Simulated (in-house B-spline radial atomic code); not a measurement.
**Gd²³⁺: ionisation energy by several methods**

Wanted: one ionisation energy, Gd²³⁺ to configuration [Kr] 4d4, up the ladder of functionals.

Method: scalar-relativistic (X2C), several functionals, spin-polarised; spherical all-electron atom at the radial basis limit. Code: in-house B-spline radial atomic code version 1.

### 1 The system

```
element       : gadolinium (Z = 64)
charge        : +23
electrons     : 41
configuration : [Kr] 4d5
nucleus       : Fermi, rms radius 5.157 fm
```

The outer shells:

[Kr] 4d5
```
[Kr] core
4d [↑ ][↑ ][↑ ][↑ ][↑ ]
```

Where spins are not typed, each open shell is filled with up spins first.

### 2 BLYP

Settings of the run:

```ini
Z = 64
electrons = 41.0
configuration = [Kr] 4d5
hamiltonian = x2c
method = b88,lyp
spin_polarised = True
nucleus = fermi
rms_radius = 5.1569
mass_number = 158
atomic_mass = 157.9241112
speed_of_light = 137.035999084
```

The program writes no log. Results of the run, from its result record (rounded, main fields):

```text
{
  "status": "converged",
  "scf [iteration, energy, orbital gradient]": [
    [1, -10994.475681, 3.43],
    [2, -11038.4790214, 0.999],
    [3, -11043.1106208, 0.327],
    [4, -11043.6553577, 0.108],
    [5, -11043.7163963, 0.0383],
    [6, -11043.7242901, 0.000776],
    [7, -11043.7242933, 2.57e-05],
    [8, -11043.7242933, 9.98e-07],
    [9, -11043.7242933, 1.82e-08]
  ],
  "energy [hartree]": {"total": -11043.7242933, "kinetic": 12070.3050109, "nuclear": -26084.8588427, "coulomb": 3198.37052939, "xc": -227.540990957},
  "orbitals [hartree, bohr; first row names the columns]": [
    ["name", "occ", "eps", "<r>", "<r^2>", "<1/r>", "r_max"],
    ["1s up", 1.0, -1861.796, 0.021191, 0.00062177, 76.87, 0.013066],
    ["1s down", 1.0, -1861.7942, 0.021191, 0.00062176, 76.87, 0.013066],
    ["2s up", 1.0, -328.58451, 0.092598, 0.010186, 17.742, 0.078878],
    ["2s down", 1.0, -328.44207, 0.092586, 0.010184, 17.746, 0.078865],
    ["2p up", 3.0, -295.70935, 0.081919, 0.0082075, 15.662, 0.063484],
    ["2p down", 3.0, -295.59659, 0.081902, 0.0082043, 15.665, 0.06347],
    ["3s up", 1.0, -92.020422, 0.24297, 0.067556, 6.4001, 0.22394],
    ["3s down", 1.0, -91.950888, 0.24282, 0.067456, 6.4019, 0.22398],
    ["3p up", 3.0, -81.796055, 0.2411, 0.067425, 5.8245, 0.21933],
    ["3p down", 3.0, -81.718273, 0.24093, 0.067302, 5.8262, 0.21938],
    ["3d up", 5.0, -68.168588, 0.21939, 0.056468, 5.4777, 0.17917],
    ["3d down", 5.0, -68.049998, 0.21932, 0.056402, 5.4773, 0.17937],
    ["4s up", 1.0, -36.196967, 0.51928, 0.30308, 2.8441, 0.49984],
    ["4s down", 1.0, -35.816368, 0.5196, 0.30358, 2.843, 0.49944],
    ["4p up", 3.0, -32.55896, 0.5372, 0.32625, 2.6152, 0.51516],
    ["4p down", 3.0, -32.182691, 0.53793, 0.32729, 2.6118, 0.5149],
    ["4d up", 5.0, -27.520943, 0.5509, 0.34692, 2.4026, 0.5196]
  ],
  "sum_r [bohr^k]": {"-1": 419.1205, "1": 11.86328, "2": 5.476247},
  "radius_at_0.001 [bohr]": 1.421,
  "radius_enclosing [bohr]": {"0.5": 0.2213, "0.9": 0.6167, "0.99": 0.905},
  "slater [hartree]": {
    "F0(4p up,4p up)": 1.6686,
    "F2(4p up,4p up)": 0.87479,
    "F0(4p up,4p down)": 1.6675,
    "F2(4p up,4p down)": 0.8739,
    "F0(4p up,4d up)": 1.6467,
    "F2(4p up,4d up)": 0.84977,
    "G1(4p up,4d up)": 1.0677,
    "G3(4p up,4d up)": 0.68006,
    "F0(4p down,4p down)": 1.6664,
    "F2(4p down,4p down)": 0.87301,
    "F0(4p down,4d up)": 1.6456,
    "F2(4p down,4d up)": 0.84897,
    "F0(4d up,4d up)": 1.6288,
    "F2(4d up,4d up)": 0.83495,
    "F4(4d up,4d up)": 0.56727
  },
  "ionisation_energy [hartree]": 28.260826
}
```

Wall time 0.2 s (1 thread, shared host).

The run also solves the next ion with the same method; the record keeps the difference, ionisation_energy. radius_at_0.001 is where the density falls to 0.001 electrons per bohr³.

Radial density 4πr²n(r) and radial functions P(r) = rR(r):

```tsv
r (bohr)	4πr²n	4p down	4d up
0.00166	13.10	0.0084	0.0000
0.00241	21.49	0.0153	0.0001
0.00349	33.77	0.0278	0.0004
0.00506	50.17	0.0505	0.0010
0.00734	68.56	0.0908	0.0026
0.0106	83.12	0.1583	0.0069
0.0154	86.74	0.2669	0.0183
0.0224	78.72	0.4201	0.0468
0.0324	76.25	0.5861	0.1115
0.0470	96.51	0.6707	0.2464
0.0682	113.2	0.4939	0.4811
0.0988	92.51	-0.0726	0.7777
0.143	87.20	-0.7835	0.9308
0.208	95.85	-0.8626	0.5676
0.301	49.10	0.2061	-0.4268
0.437	34.86	1.4523	-1.3993
0.633	24.90	1.3895	-1.3702
0.917	3.612	0.5074	-0.5862
1.33	0.06714	0.0611	-0.0920
1.93	7.706e-05	0.0016	-0.0035
```

Clear maxima of the radial density (full grid of the record): 0.015, 0.068, 0.17 bohr.

X-ray form factor of the spherical density:

```tsv
sinθ/λ (1/Å)	f (electrons)
0	41.000
0.1	40.600
0.2	39.441
0.3	37.639
0.4	35.364
0.6	30.170
0.8	25.223
1	21.263
1.4	16.225
1.8	12.993
2.5	8.592
4	4.855
6	3.089
```

### 3 exchange-only LDA

Changes to the settings of step 2:

```diff
@@ -4,3 +4,3 @@
 hamiltonian = x2c
-method = b88,lyp
+method = lda,
 spin_polarised = True
```

Result record:

```text
{
  "status": "converged",
  "scf [iteration, energy, orbital gradient]": [
    [1, -10980.8093456, 3.4],
    [2, -11024.3605493, 1.02],
    [3, -11029.0896179, 0.33],
    [4, -11029.6399011, 0.108],
    [5, -11029.7004506, 0.0392],
    [6, -11029.7085359, 0.000903],
    [7, -11029.7085395, 2.28e-05],
    [8, -11029.7085395, 7.98e-07],
    [9, -11029.7085395, 9.18e-09]
  ],
  "energy [hartree]": {"total": -11029.7085395, "kinetic": 12054.2397676, "nuclear": -26067.544634, "coulomb": 3196.99700783, "xc": -213.40068097},
  "orbitals [hartree, bohr; first row names the columns]": [
    ["name", "occ", "eps", "<r>"],
    ["1s up", 1.0, -1859.5251, 0.021211],
    ["1s down", 1.0, -1859.52, 0.021211],
    ["2s up", 1.0, -328.16774, 0.092673],
    ["2s down", 1.0, -328.02552, 0.092664],
    ["2p up", 3.0, -295.46879, 0.081952],
    ["2p down", 3.0, -295.35222, 0.081938],
    ["3s up", 1.0, -91.856137, 0.24327],
    ["3s down", 1.0, -91.75668, 0.24309],
    ["3p up", 3.0, -81.681034, 0.24132],
    ["3p down", 3.0, -81.575753, 0.2411],
    ["3d up", 5.0, -68.075186, 0.21953],
    ["3d down", 5.0, -67.942006, 0.21939],
    ["4s up", 1.0, -36.088607, 0.51964],
    ["4s down", 1.0, -35.70331, 0.51984],
    ["4p up", 3.0, -32.466751, 0.5375],
    ["4p down", 3.0, -32.084953, 0.53801],
    ["4d up", 5.0, -27.445519, 0.55101]
  ],
  "sum_r [bohr^k]": {"-1": 418.8181, "1": 11.86874, "2": 5.481661},
  "ionisation_energy [hartree]": 28.1846288
}
```

Run time: 0.19 s. Hardware: 1 thread, shared host.

### 4 AM05

Changes to the settings of step 3:

```diff
@@ -4,3 +4,3 @@
 hamiltonian = x2c
-method = lda,
+method = am05
 spin_polarised = True
```

Result record:

```text
{
  "status": "converged",
  "scf [iteration, energy, orbital gradient]": [
    [1, -10985.9539036, 3.42],
    [2, -11029.761619, 1.01],
    [3, -11034.4167962, 0.328],
    [4, -11034.9631022, 0.109],
    [5, -11035.024266, 0.0388],
    [6, -11035.0321847, 0.000871],
    [7, -11035.0321884, 2.18e-05],
    [8, -11035.0321884, 7.02e-07],
    [9, -11035.0321884, 6.52e-09]
  ],
  "energy [hartree]": {"total": -11035.0321884, "kinetic": 12056.9933792, "nuclear": -26070.8949912, "coulomb": 3197.63184248, "xc": -218.762418864},
  "orbitals [hartree, bohr; first row names the columns]": [
    ["name", "occ", "eps", "<r>"],
    ["1s up", 1.0, -1859.7926, 0.021208],
    ["1s down", 1.0, -1859.7883, 0.021208],
    ["2s up", 1.0, -328.31105, 0.092662],
    ["2s down", 1.0, -328.17112, 0.092652],
    ["2p up", 3.0, -295.55787, 0.081956],
    ["2p down", 3.0, -295.4445, 0.081941],
    ["3s up", 1.0, -91.965302, 0.24318],
    ["3s down", 1.0, -91.877274, 0.243],
    ["3p up", 3.0, -81.775618, 0.24126],
    ["3p down", 3.0, -81.680699, 0.24104],
    ["3d up", 5.0, -68.172978, 0.21947],
    ["3d down", 5.0, -68.046356, 0.21935],
    ["4s up", 1.0, -36.177597, 0.51942],
    ["4s down", 1.0, -35.816798, 0.51974],
    ["4p up", 3.0, -32.549898, 0.5372],
    ["4p down", 3.0, -32.193133, 0.53783],
    ["4d up", 5.0, -27.523442, 0.55053]
  ],
  "sum_r [bohr^k]": {"-1": 418.8768, "1": 11.86353, "2": 5.474703},
  "ionisation_energy [hartree]": 28.2635262
}
```

Run time: 0.19 s. Hardware: 1 thread, shared host.

### 5 BP86

Changes to the settings of step 4:

```diff
@@ -4,3 +4,3 @@
 hamiltonian = x2c
-method = am05
+method = b88,p86
 spin_polarised = True
```

Result record:

```text
{
  "status": "converged",
  "scf [iteration, energy, orbital gradient]": [
    [1, -10995.0217758, 3.44],
    [2, -11039.1363076, 0.99],
    [3, -11043.7099998, 0.326],
    [4, -11044.2516584, 0.109],
    [5, -11044.3132951, 0.0379],
    [6, -11044.3210478, 0.000827],
    [7, -11044.3210513, 2.31e-05],
    [8, -11044.3210513, 8.68e-07],
    [9, -11044.3210513, 2.4e-08]
  ],
  "energy [hartree]": {"total": -11044.3210513, "kinetic": 12070.8034416, "nuclear": -26085.5653423, "coulomb": 3198.59372987, "xc": -228.152880483},
  "orbitals [hartree, bohr; first row names the columns]": [
    ["name", "occ", "eps", "<r>"],
    ["1s up", 1.0, -1861.8608, 0.021191],
    ["1s down", 1.0, -1861.859, 0.021191],
    ["2s up", 1.0, -328.59545, 0.092595],
    ["2s down", 1.0, -328.45456, 0.092583],
    ["2p up", 3.0, -295.7114, 0.081918],
    ["2p down", 3.0, -295.59995, 0.081901],
    ["3s up", 1.0, -92.044901, 0.24292],
    ["3s down", 1.0, -91.976371, 0.24278],
    ["3p up", 3.0, -81.815744, 0.24107],
    ["3p down", 3.0, -81.73903, 0.24089],
    ["3d up", 5.0, -68.182173, 0.21938],
    ["3d down", 5.0, -68.065061, 0.21931],
    ["4s up", 1.0, -36.217803, 0.51923],
    ["4s down", 1.0, -35.845403, 0.51954],
    ["4p up", 3.0, -32.577771, 0.53706],
    ["4p down", 3.0, -32.2096, 0.53776],
    ["4d up", 5.0, -27.534292, 0.5506]
  ],
  "sum_r [bohr^k]": {"-1": 419.1323, "1": 11.8603, "2": 5.471466},
  "ionisation_energy [hartree]": 28.2736743
}
```

It took 0.19 s on 1 thread, shared host.

### 6 revTPSS

Changes to the settings of step 5:

```diff
@@ -4,3 +4,3 @@
 hamiltonian = x2c
-method = b88,p86
+method = revtpss,revtpss
 spin_polarised = True
```

Result record:

```text
{
  "status": "converged",
  "scf [iteration, energy, orbital gradient]": [
    [1, -11041.5023181, 0.103],
    [2, -11041.5059324, 0.00198],
    [3, -11041.5059468, 0.000809],
    [4, -11041.5059484, 0.000341],
    [5, -11041.5059486, 6.79e-05],
    [6, -11041.5059486, 5.54e-06],
    [7, -11041.5059486, 1.87e-07]
  ],
  "energy [hartree]": {"total": -11041.5059486, "kinetic": 12066.9024561, "nuclear": -26080.8428315, "coulomb": 3197.7332798, "xc": -225.298853091},
  "orbitals [hartree, bohr; first row names the columns]": [
    ["name", "occ", "eps", "<r>"],
    ["1s up", 1.0, -1863.0421, 0.021184],
    ["1s down", 1.0, -1863.0411, 0.021184],
    ["2s up", 1.0, -328.74502, 0.092577],
    ["2s down", 1.0, -328.61825, 0.09256],
    ["2p up", 3.0, -295.67593, 0.081943],
    ["2p down", 3.0, -295.5726, 0.081923],
    ["3s up", 1.0, -92.137479, 0.24279],
    ["3s down", 1.0, -92.090546, 0.24264],
    ["3p up", 3.0, -81.84387, 0.24105],
    ["3p down", 3.0, -81.777029, 0.24087],
    ["3d up", 5.0, -68.180318, 0.21943],
    ["3d down", 5.0, -68.054753, 0.21935],
    ["4s up", 1.0, -36.280086, 0.51951],
    ["4s down", 1.0, -35.881184, 0.51994],
    ["4p up", 3.0, -32.613576, 0.53732],
    ["4p down", 3.0, -32.21555, 0.53818],
    ["4d up", 5.0, -27.538234, 0.5508]
  ],
  "sum_r [bohr^k]": {"-1": 419.0542, "1": 11.86415, "2": 5.475294},
  "ionisation_energy [hartree]": 28.2756699
}
```

It took 0.28 s on 1 thread, shared host.

Meta-GGA runs start from a PBE run whose iterations are not counted.

### 7 All methods side by side

| method | rung | total energy (hartree) | ΔSCF (eV) | −ε highest (eV) | ΔSCF less tabulated (eV) |
| --- | --- | --- | --- | --- | --- |
| exchange-only LDA | LDA | -11029.7085 | 766.94 | 746.83 (4d up) | +5.94 |
| BLYP | GGA | -11043.7243 | 769.02 | 748.88 (4d up) | +8.02 |
| AM05 | GGA | -11035.0322 | 769.09 | 748.95 (4d up) | +8.09 |
| BP86 | GGA | -11044.3211 | 769.37 | 749.25 (4d up) | +8.37 |
| revTPSS | meta-GGA | -11041.5059 | 769.42 | 749.35 (4d up) | +8.42 |

What this shows: Against the tabulated ionisation energy, 761 ± 4 eV (tabulated theoretical; NIST Atomic Spectra Database), the best here is exchange-only LDA (+5.94 eV) and the worst revTPSS (+8.42 eV, or 1.1 %). All methods miss on the same side by much the same amount, which points to something that they share. Relativistic terms that these runs lack can be as large as the gaps between close methods, so the nearest may be so by luck. Spin-orbit coupling is left out. Open shells are averaged (over orientations, and over spins where the run is restricted), while tables refer to the lowest levels.

Members of this set that are not shown: 2 used exact exchange with fractional occupations of an open shell, which is unsound here.

What each method cost (CPU seconds, one thread, shared host; runs marked * also made radial tables):

| method | CPU time | miss (eV) |
| --- | --- | --- |
| exchange-only LDA* | 0.19 s | +5.94 |
| AM05 | 0.19 s | +8.09 |
| BP86 | 0.19 s | +8.37 |
| BLYP* | 0.2 s | +8.02 |
| revTPSS | 0.28 s | +8.42 |
